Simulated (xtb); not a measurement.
**CH8NPSi2 (SMILES N[Si@@H]1C[SiH2][P@@H]1) at GFN2-xTB**

What is the vertical ionisation energy of CH8NPSi2 at GFN2-xTB? 

Program for the calculation: xtb 6.7.1.

19 further runs of the same task are left out: 19 set aside as unsound or not needed.

## Step 1: The molecule

CH8NPSi2: 13 atoms, total charge 0, spin state singlet. As SMILES, `N[Si@@H]1C[SiH2][P@@H]1`. The shape is that of a GFN2-xTB optimisation. This is one conformer, not always the lowest.

Bond lengths: N1–Si2 1.727 Å, Si2–C3 1.916 Å, C3–Si4 1.920 Å, Si2–P5 2.287 Å, Si4–P5 2.260 Å, N1–H6 1.008 Å, N1–H7 1.007 Å, Si2–H8 1.461 Å, C3–H9 1.087 Å, C3–H10 1.088 Å, Si4–H11 1.465 Å, Si4–H12 1.463 Å, P5–H13 1.382 Å. Some angles: N1–Si2–C3 109.7°, N1–Si2–P5 120.1°, C3–Si2–P5 91.7°, Si2–C3–Si4 97.3°, C3–Si4–P5 92.4°, Si2–P5–Si4 78.6°, N1–Si2–H8 106.7°, C3–Si2–H8 116.9°, P5–Si2–H8 111.7°, Si2–N1–H6 118.6°.

## Step 2: Energy and gradient at GFN2-xTB

.CHRG reads:

```
0
```

.UHF reads:

```
0
```

start.xyz reads:

```xyz
13
start
N     -2.000300    -0.537690    -0.870210
Si    -0.556380     0.409070    -0.863820
C      0.946740    -0.709850    -0.463000
Si     1.534980     0.226030     1.106490
P     -0.091760     1.782090     0.904710
H     -2.159770    -1.178620    -0.108440
H     -2.862860    -0.074630    -1.105390
H     -0.523150     1.132680    -2.132800
H      1.689360    -0.715590    -1.257280
H      0.677910    -1.748600    -0.283540
H      1.455650    -0.587080     2.322730
H      2.858610     0.833420     0.971680
H     -0.969030     1.168780     1.778880
```

Command:

```console
$ xtb start.xyz --grad --gfn2 --json > out.txt
```

The log of the run:

```text
* xtb version 6.7.1
[...]
          :  # basis functions                  46          :
[...]
          :  # electrons                        30          :
[...]
          :  Hamiltonian                  GFN2-xTB          :
[...]
          :  net charge                          0          :
          :  unpaired electrons                  0          :
[...]
   *** convergence criteria satisfied after 15 iterations ***
[...]
         ::                     SUMMARY                     ::
         :::::::::::::::::::::::::::::::::::::::::::::::::::::
         :: total energy             -15.107461078661 Eh    ::
         :: gradient norm              0.000650337244 Eh/a0 ::
         :: HOMO-LUMO gap              3.790006163946 eV    ::
         ::.................................................::
         :: SCC energy               -15.266400736454 Eh    ::
         :: -> isotropic ES            0.044660662175 Eh    ::
         :: -> anisotropic ES          0.002860970921 Eh    ::
         :: -> anisotropic XC          0.005758198186 Eh    ::
         :: -> dispersion             -0.010468564662 Eh    ::
         :: repulsion energy           0.158939657793 Eh    ::
         :: add. restraining           0.000000000000 Eh    ::
         :: total charge              -0.000000000000 e     ::
         :::::::::::::::::::::::::::::::::::::::::::::::::::::
[...]
        15        2.0000           -0.3495708              -9.5123 (HOMO)
        16                         -0.2102906              -5.7223 (LUMO)
[...]
     #   Z          covCN         q      C6AA      α(0)
     1   7 N        2.541    -0.405    30.537     8.207
     2  14 Si       3.871     0.507    96.571    18.796
     3   6 C        3.601    -0.253    26.328     7.422
     4  14 Si       3.970     0.470    97.431    18.876
     5  15 P        2.833    -0.465   182.972    24.313
     6   1 H        0.861     0.166     1.296     1.783
     7   1 H        0.861     0.157     1.355     1.823
     8   1 H        0.919    -0.076     4.783     3.421
     9   1 H        0.925     0.021     2.712     2.575
    10   1 H        0.925     0.032     2.563     2.504
    11   1 H        0.918    -0.082     4.971     3.487
    12   1 H        0.919    -0.088     5.150     3.549
    13   1 H        0.977     0.015     2.809     2.619
[...]
molecular dipole:
                 x           y           z       tot (Debye)
 q only:       -0.081      -0.925      -0.350
   full:       -0.297      -0.953      -0.106       2.551
molecular quadrupole (traceless):
[...]
          | TOTAL ENERGY              -15.107461078661 Eh   |
          | GRADIENT NORM               0.000650337244 Eh/α |
          | HOMO-LUMO GAP               3.790006163946 eV   |
           -------------------------------------------------
[...]
```

Standard error:

```text
normal termination of xtb
```

It took 0.033 s on 1 thread of Intel Xeon 6975P-C (Granite Rapids), shared host.

## Step 3: The doublet cation at the same level

struc.xyz reads:

```xyz
13

N     -2.000300    -0.537690    -0.870210
Si    -0.556380     0.409070    -0.863820
C      0.946740    -0.709850    -0.463000
Si     1.534980     0.226030     1.106490
P     -0.091760     1.782090     0.904710
H     -2.159770    -1.178620    -0.108440
H     -2.862860    -0.074630    -1.105390
H     -0.523150     1.132680    -2.132800
H      1.689360    -0.715590    -1.257280
H      0.677910    -1.748600    -0.283540
H      1.455650    -0.587080     2.322730
H      2.858610     0.833420     0.971680
H     -0.969030     1.168780     1.778880
```

Command:

```console
$ xtb --json -c 1 --uhf 1 --grad -- struc.xyz > out.txt
```

The log of the run:

```text
* xtb version 6.7.1
[...]
          :  # basis functions                  46          :
[...]
          :  # electrons                        29          :
[...]
          :  Hamiltonian                  GFN2-xTB          :
[...]
          :  net charge                          1          :
          :  unpaired electrons                  1          :
[...]
   *** convergence criteria satisfied after 16 iterations ***
[...]
         ::                     SUMMARY                     ::
         :::::::::::::::::::::::::::::::::::::::::::::::::::::
         :: total energy             -14.662143050393 Eh    ::
         :: gradient norm              0.056957532653 Eh/a0 ::
         :: HOMO-LUMO gap              4.119546798244 eV    ::
         ::.................................................::
         :: SCC energy               -14.821082708186 Eh    ::
         :: -> isotropic ES            0.114186907556 Eh    ::
         :: -> anisotropic ES         -0.003731943101 Eh    ::
         :: -> anisotropic XC          0.005445373834 Eh    ::
         :: -> dispersion             -0.009166279380 Eh    ::
         :: repulsion energy           0.158939657793 Eh    ::
         :: add. restraining           0.000000000000 Eh    ::
         :: total charge               1.000000000004 e     ::
         :::::::::::::::::::::::::::::::::::::::::::::::::::::
[...]
        15        1.0001           -0.5419381             -14.7469 (HOMO)
        16                         -0.3905475             -10.6273 (LUMO)
[...]
     #   Z          covCN         q      C6AA      α(0)
     1   7 N        2.541    -0.358    29.265     8.034
     2  14 Si       3.871     0.522    96.210    18.760
     3   6 C        3.601    -0.260    26.491     7.444
     4  14 Si       3.970     0.492    96.892    18.823
     5  15 P        2.833    -0.013   161.008    22.807
     6   1 H        0.861     0.211     1.051     1.606
     7   1 H        0.861     0.210     1.058     1.611
     8   1 H        0.919    -0.004     3.131     2.768
     9   1 H        0.925     0.091     1.867     2.137
    10   1 H        0.925     0.097     1.811     2.104
    11   1 H        0.918    -0.020     3.430     2.897
    12   1 H        0.919    -0.024     3.511     2.930
    13   1 H        0.977     0.056     2.237     2.337
[...]
molecular dipole:
                 x           y           z       tot (Debye)
 q only:       -0.094       0.437       0.294
   full:       -0.246       0.548       0.679       2.304
molecular quadrupole (traceless):
[...]
          | TOTAL ENERGY              -14.662143050393 Eh   |
          | GRADIENT NORM               0.056957532653 Eh/α |
          | HOMO-LUMO GAP               4.119546798244 eV   |
           -------------------------------------------------
[...]
```

Standard error:

```text
normal termination of xtb
```

Run time: 0.033 s. Hardware: 1 thread of Intel Xeon 6975P-C (Granite Rapids), shared host.

## Step 4: Results

At GFN2-xTB:

```
                                          quantity          value
                    singlet CH8NPSi2: total energy   -15.10746 Eh
                   singlet CH8NPSi2: dipole moment         2.55 D
                     singlet CH8NPSi2: HOMO energy       -9.51 eV
                     singlet CH8NPSi2: LUMO energy       -5.72 eV
                   singlet CH8NPSi2: HOMO–LUMO gap        3.79 eV
               singlet CH8NPSi2: dispersion energy  -27.49 kJ/mol
        singlet CH8NPSi2: largest force on an atom     0.018 eV/Å
  singlet CH8NPSi2: mean polarisability (D4 model)     99.4 bohr³
                      doublet cation: total energy   -14.66214 Eh
       doublet cation: HOMO energy (partly filled)      -14.75 eV
                       doublet cation: LUMO energy      -10.63 eV
                 doublet cation: dispersion energy  -24.07 kJ/mol
          doublet cation: largest force on an atom     2.015 eV/Å
    doublet cation: mean polarisability (D4 model)     94.3 bohr³
vertical ionisation energy (to the doublet cation)      12.118 eV
```

The vertical ionisation energy comes to 12.12 eV (279 kcal/mol). xTB total energies overstate such differences by several eV unless an empirical shift is taken off; none is applied here.
